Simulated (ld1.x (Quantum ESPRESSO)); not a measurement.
# A PAW potential for potassium, from input to tests

Do these settings give a usable potential? It is generated, then checked for transferability, scattering, ghosts and hardness.

The numbers are computed with ld1.x (Quantum ESPRESSO) 7.5 (PBEsol, scalar-relativistic, spin-unpolarised reference atom).

### Step 1. The design

Typed settings, in words:

```
element                 : potassium (K, Z = 19)
type                    : PAW
frozen core             : [Ne]
valence charge          : 9
reference configuration : 3s2 3p6 4s1 4p0
partial waves           : 3s (bound): rcut 2.35, rcutus 2.50 bohr; 4s (bound): rcut 2.35, rcutus 2.50 bohr; 3p (bound): rcut 2.00, rcutus 2.55 bohr; 4p (bound, empty): rcut 2.00, rcutus 2.55 bohr; 3d channel at -0.1 Ry: rcut 1.90, rcutus 2.55 bohr; 3d channel at 0.45 Ry: rcut 1.90, rcutus 2.55 bohr
local potential         : all-electron potential smoothed inside 2.00 bohr (lloc = -1)
core correction         : Bessel-smoothed model core, default radius (core density twice the valence density)
augmentation charge     : PSQ, radius 2.00 bohr
```

### Step 2. Generation

Contents of K.in:

```
 &input
   title='K', zed=19., rel=1, dft='PBESOL', iswitch=3,
   config='[Ar] 3d-2 4s1 4p0',
   nld=3, rlderiv=2.75, eminld=-5.0, emaxld=5.0, deld=0.02
 /
 &inputp
   pseudotype=3, lpaw=.true., tm=.true., lloc=-1, rcloc=2.00,
   nlcc=.true., new_core_ps=.true.,
   which_augfun='PSQ', rmatch_augfun=2.00,
   file_pseudopw='K.UPF', file_wfcaegen='ae.wfc', file_wfcncgen='nc.wfc', file_beta='beta', file_chi='chi', file_wfcusgen='us.wfc'
 /
6
3S  1  0   2.00   0.00  2.35  2.50  0.0
4S  2  0   1.00   0.00  2.35  2.50  0.0
3P  2  1   6.00   0.00  2.00  2.55  0.0
4P  3  1   0.00   0.00  2.00  2.55  0.0
3D  3  2  -2.00  -0.10  1.90  2.55  0.0
3D  3  2  -2.00   0.45  1.90  2.55  0.0
 &test
   configts(1)='3s2 3p6 4s1 4p0'
 /
```

The run is started by

```bash
$ ld1.x < K.in > K.out
```

The output, K.out (without the banner and most projector matrices):

```text
     Program LD1 v.7.5
     --------------------------- All-electron run ----------------------------

     K
     scalar relativistic calculation

     atomic number is 19.00
     dft =PBESOL   lsd =0 sic =0 latt =0  beta=0.20 tr2=1.0E-14
     Exchange-correlation= PBESOL
                           (   1   4  10   8   0   0   0)
     mesh =1165 r(mesh) = 100.03909 a.u. xmin = -7.00 dx = 0.01250
     1 Ry =  13.60569312 eV, c = 137.03599908

     n l     nl                  e(Ry)          e(Ha)          e(eV)
     1 0     1S 1( 2.00)      -258.5105      -129.2553     -3517.2149
     2 0     2S 1( 2.00)       -25.9349       -12.9675      -352.8625
     2 1     2P 1( 6.00)       -20.5724       -10.2862      -279.9020
     3 0     3S 1( 2.00)        -2.5921        -1.2960       -35.2669
     3 1     3P 1( 6.00)        -1.3816        -0.6908       -18.7971
     4 0     4S 1( 1.00)        -0.1691        -0.0846        -2.3011
     4 1     4P 1( 0.00)        -0.0584        -0.0292        -0.7947

     final scf error:  5.7E-15 reached in  26 iterations

     Etot =   -1202.570258 Ry,    -601.285129 Ha,  -16361.801890 eV

     Ekin =    1209.590518 Ry,     604.795259 Ha,   16457.317391 eV
     Encl =   -2863.646898 Ry,   -1431.823449 Ha,  -38961.900909 eV
     Eh   =     516.546269 Ry,     258.273135 Ha,    7027.970025 eV
     Exc  =     -65.060147 Ry,     -32.530074 Ha,    -885.188397 eV

     normalization and overlap integrals

     s(1S/1S) =  1.000000  <r> =   0.0811  <r2> =    0.0089  r(max) =   0.0533
     s(2S/2S) =  1.000000  <r> =   0.3881  <r2> =    0.1786  r(max) =   0.3184
     s(2P/2P) =  1.000000  <r> =   0.3508  <r2> =    0.1527  r(max) =   0.2640
     s(3S/3S) =  1.000000  <r> =   1.2696  <r2> =    1.8680  r(max) =   1.0839
     s(3P/3P) =  1.000000  <r> =   1.4351  <r2> =    2.4512  r(max) =   1.1538
     s(4S/4S) =  1.000000  <r> =   5.0250  <r2> =   29.1577  r(max) =   4.2336
     s(4P/4P) =  1.000000  <r> =   7.0721  <r2> =   58.2879  r(max) =   5.7148

     ------------------------ End of All-electron run ------------------------

     --------------------- Generating PAW atomic setup --------------------

      Generating local potential from pseudized AE potential:
      Matching radius rcloc =   2.0000

      Local pseudo, rcloc= 2.025 Estimated cut-off energy=     6.05 Ry

      Computing core charge for nlcc:

       r > 0.66 : true rho core
      Core charge pseudized with two Bessel functions
      Integrated core pseudo-charge :   5.68
      Wfc-us  3S rcutus= 2.473  Estimated cut-off energy=     9.13 Ry
      Wfc-us  4S rcutus= 2.473  Estimated cut-off energy=    18.88 Ry
      Wfc-us  3P rcutus= 2.536  Estimated cut-off energy=    13.16 Ry
      Wfc-us  4P rcutus= 2.536  Estimated cut-off energy=    24.82 Ry
      Wfc-us  3D rcutus= 2.536  Estimated cut-off energy=    16.75 Ry
      Wfc-us  3D rcutus= 2.536  Estimated cut-off energy=    18.76 Ry

     Required augmentation: PSQ   radius:    2.000000

     Q pseudized with Bessel functions
     Expected ecutrho=     105.0163 due to l1=  2   l2=  2

     Estimated PAW energy = -111.294855 Ryd

     The PAW screened D coefficients
    -0.00556     0.97119     0.00000     0.00000     0.00000     0.00000
     0.97119     0.46754     0.00000     0.00000     0.00000     0.00000
     0.00000     0.00000    -0.90867     0.01126     0.00000     0.00000
     0.00000     0.00000     0.01126    -0.05964     0.00000     0.00000
     0.00000     0.00000     0.00000     0.00000    -0.08469    -0.08603
     0.00000     0.00000     0.00000     0.00000    -0.08603    -0.07303

     The PAW descreened D coefficients (US)
     0.77917    -0.18940     0.00000     0.00000     0.00000     0.00000
    -0.18940    -0.64247     0.00000     0.00000     0.00000     0.00000
     0.00000     0.00000     1.16847    -0.08115     0.00000     0.00000
     0.00000     0.00000    -0.08115    -0.62640     0.00000     0.00000
     0.00000     0.00000     0.00000     0.00000     0.12215     0.25861
     0.00000     0.00000     0.00000     0.00000     0.25861     0.41156

     ------------------- End of pseudopotential generation -------------------

     [... the all-electron block is printed once more ...]


     Computing logarithmic derivative in   2.75063
     Computing logarithmic derivative in   2.75063
     Computing the partial wave expansion
     R is outside the sphere for l=    0 j= 0.00
     R is outside the sphere for l=    0 j= 0.00
     R is outside the sphere for l=    1 j= 0.00
     R is outside the sphere for l=    1 j= 0.00
     R is outside the sphere for l=    2 j= 0.00
     R is outside the sphere for l=    2 j= 0.00

     ---------------------- Testing the pseudopotential ----------------------

     K
     scalar relativistic calculation

     atomic number is 19.00   valence charge is  9.00
     dft = SLA  PW   PSX  PSC   lsd =0 sic =0 latt =0  beta=0.20 tr2=1.0E-14
     mesh =1165 r(mesh) = 100.03909 xmin = -7.00 dx = 0.01250

     n l     nl             e AE (Ry)        e PS (Ry)    De AE-PS (Ry)
     1 0     3S   1( 2.00)       -2.59207       -2.59206       -0.00001
     2 1     3P   1( 6.00)       -1.38156       -1.38156       -0.00001
     2 0     4S   1( 1.00)       -0.16913       -0.16913       -0.00000
     3 1     4P   1( 0.00)       -0.05841       -0.05841       -0.00000

     eps = 2.0E-15  iter =  4

     Etot =   -1202.570258 Ry,    -601.285129 Ha,  -16361.801890 eV
     Etotps =  -111.294852 Ry,     -55.647426 Ha,   -1514.243608 eV

     Ekin =      69.900291 Ry,      34.950146 Ha,     951.041911 eV
     Encl =    -161.690135 Ry,     -80.845068 Ha,   -2199.906359 eV
     Ehrt =      45.555153 Ry,      22.777577 Ha,     619.809433 eV
     Ecxc =     -65.060162 Ry,     -32.530081 Ha,    -885.188593 eV
     (Ecc =     -16.804254 Ry,      -8.402127 Ha,    -228.633520 eV)

     ---------------------- End of pseudopotential test ----------------------
```

It took 1.1 s on 1 thread of Neoverse-V2, shared host. This counts the later configuration tests of the new file too.

All-electron and pseudo partial waves u(r) = r·R(r), from the program's wave files:

| r (bohr) | 4s AE | 4s PS |
| --- | --- | --- |
| 0.128 | -0.0272 | 0.1416 |
| 0.255 | -0.1110 | 0.2709 |
| 0.382 | -0.0641 | 0.3793 |
| 0.510 | 0.0298 | 0.4596 |
| 0.638 | 0.1145 | 0.5062 |
| 0.765 | 0.1690 | 0.5175 |
| 0.893 | 0.1917 | 0.4957 |
| 1.020 | 0.1869 | 0.4458 |
| 1.148 | 0.1613 | 0.3737 |
| 1.275 | 0.1223 | 0.2884 |
| 1.402 | 0.0749 | 0.1971 |
| 1.530 | 0.0231 | 0.1059 |
| 1.658 | -0.0298 | 0.0209 |
| 1.785 | -0.0813 | -0.0539 |
| 1.912 | -0.1304 | -0.1182 |
| 2.040 | -0.1767 | -0.1727 |
| 2.168 | -0.2193 | -0.2186 |
| 2.295 | -0.2577 | -0.2577 |
| 2.422 | -0.2922 | -0.2922 |
| 2.550 | -0.3232 | -0.3232 |
| 2.678 | -0.3506 | -0.3506 |
| 2.805 | -0.3744 | -0.3744 |
| 2.932 | -0.3951 | -0.3951 |
| 3.060 | -0.4130 | -0.4130 |
| 3.188 | -0.4283 | -0.4283 |
| 3.315 | -0.4411 | -0.4411 |

### Step 3. Configuration tests

Contents of K.test.in:

```
 &input
   title='K', zed=19., rel=1, dft='PBESOL', iswitch=2,
   config='[Ar] 3d-2 4s1 4p0'
 /
 &test
   file_pseudo='K.UPF', nconf=6,
   configts(1)='3s2 3p6 4s1 4p0',
   configts(2)='3s2 3p6 4s0 4p0',
   configts(3)='3s2 3p6 4s0.5 4p0',
   configts(4)='3s2 3p6 4s0 4p1',
   configts(5)='3s1 3p6 4s1 4p0',
   configts(6)='3s2 3p5 4s1 4p0'
 /
```

The run is started by

```bash
$ ld1.x < K.test.in > K.test.out
```

K.test.out, the pseudopotential blocks:

```text
     ---------------------- Testing the pseudopotential ----------------------

     K
     scalar relativistic calculation

     atomic number is 19.00   valence charge is  9.00
     dft =SLA  PW   PSX  PSC   lsd =0 sic =0 latt =0  beta=0.20 tr2=1.0E-14
     mesh =1165 r(mesh) = 100.03909 xmin = -7.00 dx = 0.01250

     n l     nl             e AE (Ry)        e PS (Ry)    De AE-PS (Ry)
     1 0     3S   1( 2.00)       -2.59207       -2.59206       -0.00001
     2 1     3P   1( 6.00)       -1.38156       -1.38156       -0.00001
     2 0     4S   1( 1.00)       -0.16913       -0.16913       -0.00000
     3 1     4P   1( 0.00)       -0.05841       -0.05841       -0.00000

     eps = 1.9E-15  iter =  4

     Etot =   -1202.570258 Ry,    -601.285129 Ha,  -16361.801890 eV
     Etotps =  -111.294852 Ry,     -55.647426 Ha,   -1514.243607 eV

     Ekin =      69.900291 Ry,      34.950146 Ha,     951.041910 eV
     Encl =    -161.690135 Ry,     -80.845068 Ha,   -2199.906358 eV
     Ehrt =      45.555153 Ry,      22.777577 Ha,     619.809434 eV
     Ecxc =     -65.060162 Ry,     -32.530081 Ha,    -885.188593 eV
     (Ecc =     -16.804254 Ry,      -8.402127 Ha,    -228.633520 eV)

     ---------------------- End of pseudopotential test ----------------------

     ---------------------- Testing the pseudopotential ----------------------

     K
     scalar relativistic calculation

     atomic number is 19.00   valence charge is  9.00
     dft =SLA  PW   PSX  PSC   lsd =0 sic =0 latt =0  beta=0.20 tr2=1.0E-14
     mesh =1165 r(mesh) = 100.03909 xmin = -7.00 dx = 0.01250

     n l     nl             e AE (Ry)        e PS (Ry)    De AE-PS (Ry)
     1 0     3S   1( 2.00)       -3.03828       -3.03801       -0.00027
     2 1     3P   1( 6.00)       -1.82492       -1.82466       -0.00026
     2 0     4S   1( 0.00)       -0.44603       -0.44599       -0.00005
     3 1     4P   1( 0.00)       -0.26939       -0.26960        0.00021

     eps = 8.3E-15  iter =  7

     Etot =   -1202.260299 Ry,    -601.130150 Ha,  -16357.584684 eV
     Etotps =  -110.984896 Ry,     -55.492448 Ha,   -1510.026432 eV
     dEtot_ae =       0.309959 Ry
     dEtot_ps =       0.309957 Ry,   Delta E=       0.000002 Ry

     Ekin =      69.625918 Ry,      34.812959 Ha,     947.308880 eV
     Encl =    -157.556638 Ry,     -78.778319 Ha,   -2143.667265 eV
     Ehrt =      41.803207 Ry,      20.901603 Ha,     568.761603 eV
     Ecxc =     -64.857383 Ry,     -32.428692 Ha,    -882.429651 eV
     (Ecc =     -16.804254 Ry,      -8.402127 Ha,    -228.633520 eV)

     ---------------------- End of pseudopotential test ----------------------

     ---------------------- Testing the pseudopotential ----------------------

     K
     scalar relativistic calculation

     atomic number is 19.00   valence charge is  9.00
     dft =SLA  PW   PSX  PSC   lsd =0 sic =0 latt =0  beta=0.20 tr2=1.0E-14
     mesh =1165 r(mesh) = 100.03909 xmin = -7.00 dx = 0.01250

     n l     nl             e AE (Ry)        e PS (Ry)    De AE-PS (Ry)
     1 0     3S   1( 2.00)       -2.79864       -2.79859       -0.00005
     2 1     3P   1( 6.00)       -1.58723       -1.58717       -0.00006
     2 0     4S   1( 0.50)       -0.30858       -0.30858       -0.00000
     3 1     4P   1( 0.00)       -0.17176       -0.17175       -0.00000

     eps = 2.5E-15  iter =  7

     Etot =   -1202.451145 Ry,    -601.225572 Ha,  -16360.181272 eV
     Etotps =  -111.175735 Ry,     -55.587868 Ha,   -1512.622935 eV
     dEtot_ae =       0.119113 Ry
     dEtot_ps =       0.119117 Ry,   Delta E=      -0.000004 Ry

     Ekin =      69.793611 Ry,      34.896805 Ha,     949.590450 eV
     Encl =    -159.783348 Ry,     -79.891674 Ha,   -2173.963204 eV
     Ehrt =      43.771902 Ry,      21.885951 Ha,     595.547064 eV
     Ecxc =     -64.957899 Ry,     -32.478950 Ha,    -883.797245 eV
     (Ecc =     -16.804254 Ry,      -8.402127 Ha,    -228.633520 eV)

     ---------------------- End of pseudopotential test ----------------------

     ---------------------- Testing the pseudopotential ----------------------

     K
     scalar relativistic calculation

     atomic number is 19.00   valence charge is  9.00
     dft =SLA  PW   PSX  PSC   lsd =0 sic =0 latt =0  beta=0.20 tr2=1.0E-14
     mesh =1165 r(mesh) = 100.03909 xmin = -7.00 dx = 0.01250

     n l     nl             e AE (Ry)        e PS (Ry)    De AE-PS (Ry)
     1 0     3S   1( 2.00)       -2.70245       -2.69980       -0.00264
     2 1     3P   1( 6.00)       -1.49023       -1.48802       -0.00221
     2 0     4S   1( 0.00)       -0.21396       -0.21307       -0.00088
     3 1     4P   1( 1.00)       -0.10042       -0.10048        0.00006

     eps = 1.5E-15  iter = 21

     Etot =   -1202.458727 Ry,    -601.229363 Ha,  -16360.284430 eV
     Etotps =  -111.183625 Ry,     -55.591812 Ha,   -1512.730278 eV
     dEtot_ae =       0.111531 Ry
     dEtot_ps =       0.111228 Ry,   Delta E=       0.000304 Ry

     Ekin =      69.740519 Ry,      34.870259 Ha,     948.868098 eV
     Encl =    -160.560713 Ry,     -80.280356 Ha,   -2184.539788 eV
     Ehrt =      44.639080 Ry,      22.319540 Ha,     607.345625 eV
     Ecxc =     -65.002511 Ry,     -32.501255 Ha,    -884.404213 eV
     (Ecc =     -16.804254 Ry,      -8.402127 Ha,    -228.633520 eV)

     ---------------------- End of pseudopotential test ----------------------
```

2 tests gave no usable energy difference (3s1 3p6 4s1 4p0; 3s2 3p5 4s1 4p0); the test run stopped with "negative rho".

The tests as a table, with energies relative to 3s2 3p6 4s1 4p0.

```tsv
valence configuration	charge	ΔE all-electron (eV)	error AE − PS (meV)
3s2 3p6 4s0 4p0	+1	4.217	0.0
3s2 3p6 4s0.5 4p0	+0.5	1.621	-0.1
3s2 3p6 4s0 4p1	0	1.517	+4.1
```

### Step 4. Logarithmic derivatives

Taken from the files of the generation run. The phase is arctan(r·u′/u) with u = r·R, unwrapped, with energies in Ry. A pole is an energy at which the radial function vanishes at the test radius. The pseudo phase is shifted by a multiple of π to meet the all-electron one at the reference energy. Levels narrower than the energy grid can be missing from the poles. Left out: s, p, where the overlap operator is not positive , so their phases aren't trusted. The last column is the largest difference on the grid between −1 and +1 Ry.

| channel | radius (bohr) | reference (Ry) | poles AE | poles PS | window around the reference with phases within 0.05 rad (Ry) | largest difference near zero (rad) |
| --- | --- | --- | --- | --- | --- | --- |
| d | 2.75 | -0.10 | 0.78 | 0.79, 4.29 | below 2.2 | 0.001 |

Phases (rad) along the scan:

| E (Ry) | d AE | d PS |
| --- | --- | --- |
| -5.00 | 1.411 | 1.411 |
| -4.48 | 1.402 | 1.403 |
| -3.96 | 1.391 | 1.392 |
| -3.44 | 1.378 | 1.379 |
| -2.92 | 1.362 | 1.363 |
| -2.40 | 1.341 | 1.342 |
| -1.88 | 1.313 | 1.313 |
| -1.36 | 1.268 | 1.269 |
| -0.84 | 1.187 | 1.187 |
| -0.32 | 0.964 | 0.965 |
| 0.20 | -0.560 | -0.560 |
| 0.72 | -1.535 | -1.535 |
| 1.24 | -1.750 | -1.748 |
| 1.76 | -1.953 | -1.943 |
| 2.28 | -2.459 | -2.402 |
| 2.80 | -3.828 | -3.759 |
| 3.32 | -4.377 | -4.388 |
| 3.84 | -4.549 | -4.594 |
| 4.36 | -4.635 | -4.730 |
| 4.88 | -4.691 | -4.939 |

### Step 5. Cutoff and ghost test in a Bessel basis

A separate test, outside the generator: the pseudo-atom's Hamiltonian at the reference potential is diagonalised in spherical Bessel functions j_l(qr) that vanish at 20 bohr, with q² up to the cutoff.

No cutoffs are read. The overlap operator is not positive in s, p (lowest eigenvalue -0.072), so the test is not defined there. The ghost test is not conclusive.

### Step 6. Summary of results

```
                                                quantity                                             value
                                                 cutoffs                                    not determined
                                            bound ghosts                                    not determined
                            largest test error (AE − PS)  +4.1 meV, for 3s2 3p6 4s0 4p1 (2 tests unsolved)
largest phase difference near zero energy, channels read                                         0.001 rad
         lowest eigenvalue of the overlap (Bessel basis)                                        -0.072 (p)
               density cutoff estimated by the generator                                            105 Ry
```

The overlap operator is not positive definite in s, p, so a plane-wave run would break down once the basis is large enough. The worst unpolarised test, 3s2 3p6 4s0 4p1, is off by 4.1 meV on 1.5 eV; by total energies transferability rates as very good where solved. The test run broke off, so later configurations gave nothing; the verdict rests on few tests. No cutoffs are read. Ghosts could not be judged. Near zero energy the phases of the channels with partial waves that could be evaluated agree within 0.001 rad. These are tests on the free atom; a crystal test is still owed.
